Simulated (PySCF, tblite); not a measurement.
**C2H10OSeSi2: geometry, infrared bands and NMR shifts**

What infrared bands and NMR shifts should C2H10OSeSi2 (`[SiH3]OCC[Se][SiH3]`) show?

Computed with tblite 0.8.0 and PySCF 2.14.0, with density-fitted response routines of our own, on a single molecule in the gas phase. Atoms count from 0, in the outputs and in this text.

## 1. The starting structure

16 atoms, charge 0, multiplicity 1; geometry from: force field or distance geometry start.

Bonds of the start (Å): Si0–O1 1.70, O1–C2 1.42, C2–C3 1.51, C3–Se4 1.94, Se4–Si5 2.28, Si0–H6 1.49, Si0–H7 1.47, Si0–H8 1.47, C2–H9 1.11, C2–H10 1.09, C3–H11 1.11, C3–H12 1.10, Si5–H13 1.47, Si5–H14 1.49, Si5–H15 1.48.

## 2. Relaxing the molecule with GFN2-xTB

What the job is given:

```
{"job": {"kind": "relax", "xc": "GFN2-xTB", "basis": "xTB"}, "charge": 0, "multiplicity": 1}
Si    -3.130200     0.024700     0.555100
O     -1.769200    -0.085900    -0.455700
C     -0.681000    -0.494200     0.362000
C      0.495400    -0.572500    -0.575200
Se     2.142900    -1.119900     0.284800
Si     3.369100     0.787400     0.560700
H     -4.099900    -0.967100     0.005400
H     -2.734700    -0.313000     1.929800
H     -3.807100     1.327700     0.488900
H     -0.997000    -1.475700     0.771100
H     -0.594500     0.240600     1.162600
H      0.285500    -1.344400    -1.349900
H      0.665500     0.421800    -1.002400
H      4.143400     0.691400     1.807900
H      2.426200     1.938000     0.573900
H      4.278000     0.949900    -0.595400
```

Command:

```sh
$ OMP_NUM_THREADS=1 python probes_run.py task.json out
```

The driver reads the jobs from task.json and runs them one after another.

**Question.** This job is followed by: GFN2-xTB harmonic vibrations, gas phase; GIAO PBE0/pcSseg-1 NMR shielding, non-relativistic, gas phase. What will the session give for the following? strongest single infrared mode (GFN2-xTB); zero-point energy (GFN2-xTB); 13C shifts against TMS (PBE0/pcSseg-1); 1H shifts against TMS (PBE0/pcSseg-1, means over atoms taken as alike); 29Si shifts against TMS (PBE0/pcSseg-1); 17O shifts against H2O (PBE0/pcSseg-1); 77Se shifts against Me2Se (PBE0/pcSseg-1).

**Answer**, as computed:

```
                                                              quantity                       value
                             strongest single infrared mode (GFN2-xTB)        755 cm⁻¹, 405 km/mol
                                          zero-point energy (GFN2-xTB)               67.5 kcal/mol
                                13C shifts against TMS (PBE0/pcSseg-1)              70.0, 33.4 ppm
1H shifts against TMS (PBE0/pcSseg-1, means over atoms taken as alike)  4.89, 4.68, 3.91, 2.59 ppm
                               29Si shifts against TMS (PBE0/pcSseg-1)            -41.5, -55.9 ppm
                                17O shifts against H2O (PBE0/pcSseg-1)                    29.5 ppm
                             77Se shifts against Me2Se (PBE0/pcSseg-1)                    -340 ppm
```

**Reading.** The optimisation took 265 steps and gained 0.698 eV; among the close pairs (by a distance rule), Si0–O1 changed most, from 1.699 to 1.622 Å. All 42 modes are real, so the xTB geometry is a minimum. The strongest single mode, at 755 cm⁻¹, is spread over many atoms; the largest shares are those of H15, H13. Unscaled tight-binding wavenumbers are off by several per cent, some by more. Its intensities can rank the bands wrongly. The most deshielded carbon is C2 (sp3 CH2 bonded to O), at 70.0 ppm: pulled downfield by the heteroatom. At PBE0/pcSseg-1: Shielding is most anisotropic at Se4 (span 815 ppm, paramagnetic term -902 ppm). Spin-orbit coupling is left out, which matters for shieldings and couplings at and beside the heavy atoms.

Wall times with 16 atoms in the input: PBE0/pcSseg-1 NMR shielding in PySCF, 31 s, on one thread of Arm Neoverse V2. Time covers all that its run computed. The hosts were shared with other jobs, which can slow a run.
